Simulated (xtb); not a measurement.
# A workflow on C2H7NOSi (SMILES C/N=C/O[SiH3])

We compute a structure relaxation (GFN2-xTB), then the harmonic vibrations, then vibrational wavenumbers (GFN2-xTB) of C2H7NOSi. 

The results are computed with xtb 6.7.1 later snapshot.

## (1) The molecule

The species is C2H7NOSi (12 atoms), meant as a singlet with charge 0. As SMILES, `C/N=C/O[SiH3]`. Geometry: a rough force-field guess. This is one conformer, not always the lowest. The run starts from this shape.

Bond lengths: C1–N2 1.419 Å, N2–C3 1.277 Å, C3–O4 1.405 Å, O4–Si5 1.664 Å, C1–H6 1.156 Å, C1–H7 1.070 Å, C1–H8 1.091 Å, C3–H9 1.120 Å, Si5–H10 1.453 Å, Si5–H11 1.507 Å, Si5–H12 1.454 Å. Some angles: C1–N2–C3 115.2°, N2–C3–O4 124.9°, C3–O4–Si5 122.4°, N2–C1–H6 114.2°, N2–C1–H7 113.8°, N2–C1–H8 109.5°, N2–C3–H9 125.0°, O4–C3–H9 109.4°, O4–Si5–H10 106.9°, O4–Si5–H11 108.5°.

## (2) A structure relaxation at GFN2-xTB (run 1)

.CHRG reads:

```
0
```

.UHF reads:

```
0
```

struc.tmol reads:

```
$coord
     -2.417715603846      1.325642876425      3.054742280458  c
     -0.993240051103      0.039306303392      1.182212663566  n
      0.184059324539      1.461325212173     -0.370953238264  c
      1.906544687135      0.613027154829     -2.203798606539  o
      2.311324023030     -2.437557728155     -2.854242338635  si
     -2.392960191614      3.500906618482      2.860289462234  h
     -1.849663930784      0.898186827035      4.947491966883  h
     -4.420636323337      0.898753744872      2.811723500831  h
      0.242451861789      3.574983882567     -0.278734603382  h
      4.084454045766     -2.577208488765     -4.946925049045  h
      3.515457509641     -3.688934367882     -0.597909345832  h
     -0.024566439620     -3.712744917052     -3.539646004037  h
$end
```

Command:

```sh
$ xtb struc.tmol --opt vtight --gfn 2 > out.txt 2> xtb.err
```

The log of the run:

```text
* xtb version 6.7.1
   ID    Z sym.   atoms
    1    6 c      1, 3
    2    7 n      2
    3    8 o      4
    4   14 si     5
    5    1 h      6-12

           -------------------------------------------------
          |                Calculation Setup                |
           -------------------------------------------------

          program call               : xtb struc.tmol --opt vtight --gfn 2
          coordinate file            : struc.tmol
          omp threads                :                     1

           -------------------------------------------------
          |                 G F N 2 - x T B                 |
           -------------------------------------------------

      * Hamiltonian:
        H0-scaling (s, p, d)           1.850000    2.230000    2.230000
        zeta-weighting                 0.500000
      * Dispersion:
        s8                             2.700000
        a1                             0.520000
        a2                             5.000000
        s9                             5.000000
      * Repulsion:
        kExp                           1.500000    1.000000
        rExp                           1.000000
      * Coulomb:
        alpha                          2.000000
        third order                    shell-resolved
        anisotropic                    true
        a3                             3.000000
        a5                             4.000000
        cn-shift                       1.200000
        cn-exp                         4.000000
        max-rad                        5.000000

          ...................................................
          :                      SETUP                      :
          :.................................................:
          :  # basis functions                  33          :
          :  # atomic orbitals                  32          :
          :  # shells                           18          :
          :  # electrons                        30          :
          :  max. iterations                   250          :
          :  Hamiltonian                  GFN2-xTB          :
          :  restarted?                      false          :
          :  GBSA solvation                  false          :
          :  PC potential                    false          :
          :  electronic temp.          300.0000000     K    :
          :  accuracy                    1.0000000          :
          :  -> integral cutoff          0.2500000E+02      :
          :  -> integral neglect         0.1000000E-07      :
          :  -> SCF convergence          0.1000000E-05 Eh   :
          :  -> wf. convergence          0.1000000E-03 e    :
          :  Broyden damping             0.4000000          :
          :  net charge                          0          :
          :  unpaired electrons                  0          :
          ...................................................

 iter      E             dE          RMSdq      gap      omega  full diag
   1    -16.6775134 -0.166775E+02  0.607E+00    4.59       0.0  T
   2    -16.7504971 -0.729837E-01  0.295E+00    4.32       1.0  T
   3    -16.7528829 -0.238578E-02  0.198E+00    4.03       1.0  T
[... 8 lines of this table left out ...]
  12    -16.7544731 -0.109480E-08  0.219E-04    4.04     131.9  T

   *** convergence criteria satisfied after 12 iterations ***

         #    Occupation            Energy/Eh            Energy/eV
      -------------------------------------------------------------
         1        2.0000           -0.7619217             -20.7329
       ...           ...                  ...                  ...
         9        2.0000           -0.5045822             -13.7304
        10        2.0000           -0.4775812             -12.9956
        11        2.0000           -0.4685008             -12.7486
[... 8 lines of this table left out ...]
        20                         -0.0618671              -1.6835
       ...                                ...                  ...
        32                          0.7255605              19.7435
      -------------------------------------------------------------
                  HL-Gap            0.1485558 Eh            4.0424 eV
             Fermi-level           -0.3210482 Eh           -8.7362 eV

 SCC (total)                   0 d,  0 h,  0 min,  0.006 sec
 SCC setup                      ...        0 min,  0.000 sec (  1.340%)
 Dispersion                     ...        0 min,  0.000 sec (  1.111%)
 classical contributions        ...        0 min,  0.000 sec (  0.184%)
 integral evaluation            ...        0 min,  0.001 sec ( 12.785%)
 iterations                     ...        0 min,  0.003 sec ( 57.173%)
 molecular gradient             ...        0 min,  0.001 sec ( 25.849%)
 printout                       ...        0 min,  0.000 sec (  1.316%)

[... 3 lines left out ...]
         :: total energy             -16.596201142490 Eh    ::
[... 32 lines left out ...]
          :   energy convergence         0.1000000E-06 Eh   :
          :   grad. convergence          0.2000000E-03 Eh/α :
[... 26 lines left out ...]
 * total energy  :   -16.5962011 Eh     change       -0.2075033E-09 Eh
[... 16 lines left out ...]
 * total energy  :   -16.6073507 Eh     change       -0.1114952E-01 Eh
[... 16 lines left out ...]
 * total energy  :   -16.6100839 Eh     change       -0.2733227E-02 Eh
[... 16 lines left out ...]
 * total energy  :   -16.6106257 Eh     change       -0.5417827E-03 Eh
[... 18 lines left out ...]
 * total energy  :   -16.6107239 Eh     change       -0.9825817E-04 Eh
[... 18 lines left out ...]
 * total energy  :   -16.6107493 Eh     change       -0.2532420E-04 Eh
[... 17 lines left out ...]
 * total energy  :   -16.6107619 Eh     change       -0.1266008E-04 Eh
[... 17 lines left out ...]
 * total energy  :   -16.6107725 Eh     change       -0.1059480E-04 Eh
[... 17 lines left out ...]
 * total energy  :   -16.6107792 Eh     change       -0.6738963E-05 Eh
[... 17 lines left out ...]
 * total energy  :   -16.6107823 Eh     change       -0.3055393E-05 Eh
[... 17 lines left out ...]
 * total energy  :   -16.6107836 Eh     change       -0.1330539E-05 Eh
[... 16 lines left out ...]
 * total energy  :   -16.6107841 Eh     change       -0.4927460E-06 Eh
[... 15 lines left out ...]
 * total energy  :   -16.6107843 Eh     change       -0.1798148E-06 Eh
[... 15 lines left out ...]
 * total energy  :   -16.6107844 Eh     change       -0.8840506E-07 Eh
[... 4 lines left out ...]
   *** GEOMETRY OPTIMIZATION CONVERGED AFTER 14 ITERATIONS ***
[... 2 lines left out ...]
 total energy gain   :        -0.0145833 Eh       -9.1511 kcal/mol
[... 15 lines left out ...]
 final structure:
[... 35 lines left out ...]
          |                Final Singlepoint                |
[... 18 lines left out ...]
          :  -> SCF convergence          0.1000000E-05 Eh   :
          :  -> wf. convergence          0.1000000E-03 e    :
[... 10 lines left out ...]
   *** convergence criteria satisfied after 3 iterations ***
[... 16 lines left out ...]
 SCC (total)                   0 d,  0 h,  0 min,  0.003 sec
 SCC setup                      ...        0 min,  0.000 sec (  1.717%)
 Dispersion                     ...        0 min,  0.000 sec (  1.139%)
 classical contributions        ...        0 min,  0.000 sec (  0.318%)
 integral evaluation            ...        0 min,  0.001 sec ( 23.217%)
 iterations                     ...        0 min,  0.001 sec ( 22.021%)
 molecular gradient             ...        0 min,  0.001 sec ( 47.211%)
 printout                       ...        0 min,  0.000 sec (  3.411%)

         :::::::::::::::::::::::::::::::::::::::::::::::::::::
         ::                     SUMMARY                     ::
         :::::::::::::::::::::::::::::::::::::::::::::::::::::
         :: total energy             -16.610784395932 Eh    ::
         :: gradient norm              0.000039170652 Eh/a0 ::
         :: HOMO-LUMO gap              4.270421682168 eV    ::
         ::.................................................::
         :: SCC energy               -16.791002861441 Eh    ::
         :: -> isotropic ES            0.039182241137 Eh    ::
         :: -> anisotropic ES          0.001510968641 Eh    ::
         :: -> anisotropic XC          0.008022661918 Eh    ::
         :: -> dispersion             -0.006674127981 Eh    ::
         :: repulsion energy           0.180218465508 Eh    ::
         :: add. restraining           0.000000000000 Eh    ::
         :: total charge              -0.000000000000 e     ::
         :::::::::::::::::::::::::::::::::::::::::::::::::::::

           -------------------------------------------------
          |                Property Printout                |
           -------------------------------------------------

    * Orbital Energies and Occupations

         #    Occupation            Energy/Eh            Energy/eV
      -------------------------------------------------------------
         1        2.0000           -0.7693154             -20.9341
       ...           ...                  ...                  ...
         3        2.0000           -0.6523934             -17.7525
         4        2.0000           -0.6133757             -16.6908
         5        2.0000           -0.5701397             -15.5143
[... 20 lines of this table left out ...]
        26                          0.2102187               5.7203
       ...                                ...                  ...
        32                          0.7320512              19.9201
      -------------------------------------------------------------
                  HL-Gap            0.1569351 Eh            4.2704 eV
             Fermi-level           -0.3037157 Eh           -8.2645 eV

     #   Z          covCN         q      C6AA      α(0)
     1   6          3.719    -0.019    21.035     6.551
     2   7          1.824    -0.278    28.054     7.848
     3   6          2.851     0.214    23.487     7.943
[... 8 lines of this table left out ...]
    12   1          0.920    -0.071     4.636     3.368

 Mol. C6AA /au·bohr⁶  :       1733.432896
 Mol. C8AA /au·bohr⁸  :      49178.993852
 Mol. α(0) /au        :         67.449860

Wiberg/Mayer (AO) data.
largest (>0.10) Wiberg bond orders for each atom

 ---------------------------------------------------------------------------
     #   Z sym  total        # sym  WBO       # sym  WBO       # sym  WBO
 ---------------------------------------------------------------------------
     1   6      3.985 --     2      1.036     6      0.974     7      0.969
                             8      0.969
     2   7      3.085 --     3      1.813     1      1.036     4      0.118
     3   6      3.940 --     2      1.813     4      1.152     9      0.924
     4   8      2.351 --     3      1.152     5      0.968     2      0.118
     5  14      3.735 --     4      0.968    11      0.898    12      0.898
                            10      0.898
     6   1      1.000 --     1      0.974
     7   1      0.997 --     1      0.969
     8   1      0.997 --     1      0.969
     9   1      1.000 --     3      0.924
    10   1      0.994 --     5      0.898
    11   1      0.995 --     5      0.898
    12   1      0.995 --     5      0.898
 ---------------------------------------------------------------------------

Topologies differ in total number of bonds
Writing topology from bond orders to xtbtopo.mol

molecular dipole:
                 x           y           z       tot (Debye)
 q only:        0.001      -0.410       0.004
   full:       -0.131       0.263       0.158       0.848
molecular quadrupole (traceless):
                xx          xy          yy          xz          yz          zz
 q only:       -0.727      -2.738       0.876      -1.553       3.311      -0.149
  q+dip:       -0.183      -0.687       0.522       0.369       0.845      -0.339
   full:       -0.385      -1.847       0.865       0.165       2.257      -0.480

           -------------------------------------------------
          |                Geometry Summary                 |
           -------------------------------------------------

      molecular mass/u    :       89.1686639
   center of mass at/Å    :        0.3214424      -0.1477035      -0.3817536
  moments of inertia/u·Å² :        0.4060875E+02   0.2466654E+03   0.2782914E+03
rotational constants/cm⁻¹ :        0.4151231E+00   0.6834209E-01   0.6057547E-01

 * 10 selected distances

     #   Z          #   Z                                           value/Å
     2   7          3   6                                         1.2544576
     3   6          4   8                                         1.3162815
     4   8          5  14                                         1.6542112 (max)
     1   6          6   1                                         1.0979485
     1   6          7   1                                         1.0905552 (min)
     1   6          8   1                                         1.0905881
     3   6          9   1                                         1.1023667
     5  14         10   1                                         1.4578585
     5  14         11   1                                         1.4586998
     5  14         12   1                                         1.4587213

 * 5 distinct bonds (by element types)

   Z      Z             #   av. dist./Å        max./Å        min./Å
   1 H    6 C           4     1.0953646     1.1023667     1.0905552
   6 C    7 N           1     1.2544576     1.2544576     1.2544576
   6 C    8 O           1     1.3162815     1.3162815     1.3162815
   1 H   14 Si          3     1.4584265     1.4587213     1.4578585
   8 O   14 Si          1     1.6542112     1.6542112     1.6542112

optimized geometry written to: xtbopt.tmol

           -------------------------------------------------
          | TOTAL ENERGY              -16.610784395932 Eh   |
          | GRADIENT NORM               0.000039170652 Eh/α |
          | HOMO-LUMO GAP               4.270421682168 eV   |
           -------------------------------------------------

------------------------------------------------------------------------
------------------------------------------------------------------------
 total:
 * wall-time:     0 d,  0 h,  0 min,  0.068 sec
 *  cpu-time:     0 d,  0 h,  0 min,  0.068 sec
 * ratio c/w:     1.000 speedup
 SCF:
 * wall-time:     0 d,  0 h,  0 min,  0.006 sec
 *  cpu-time:     0 d,  0 h,  0 min,  0.006 sec
 * ratio c/w:     1.000 speedup
 ANC optimizer:
 * wall-time:     0 d,  0 h,  0 min,  0.054 sec
 *  cpu-time:     0 d,  0 h,  0 min,  0.054 sec
 * ratio c/w:     1.000 speedup
```

Standard error:

```text
normal termination of xtb
```

It took 0.083 s on 1 thread of Arm Neoverse V1, shared host.

The path in brief:

```
step  energy from the first frame kept (eV)
   0                                 0.0000
   1                                -0.3034
   2                                -0.3778
   3                                -0.3925
   4                                -0.3952
   5                                -0.3959
   6                                -0.3962
   7                                -0.3965
   8                                -0.3967
   9                                -0.3968
  10                                -0.3968
  11                                -0.3968
  12                                -0.3968
  13                                -0.3968
```

After the run. Bond lengths: C1–N2 1.430 Å, N2–C3 1.254 Å, C3–O4 1.316 Å, O4–Si5 1.654 Å, C1–H6 1.098 Å, C1–H7 1.091 Å, C1–H8 1.091 Å, C3–H9 1.102 Å, Si5–H10 1.458 Å, Si5–H11 1.459 Å, Si5–H12 1.459 Å. Some angles: C1–N2–C3 120.4°, N2–C3–O4 122.4°, C3–O4–Si5 124.2°, N2–C1–H6 113.2°, N2–C1–H7 108.4°, N2–C1–H8 108.4°, N2–C3–H9 124.7°, O4–C3–H9 112.9°, O4–Si5–H10 97.6°, O4–Si5–H11 110.0°.

(Part 1 of 2 ends here.)
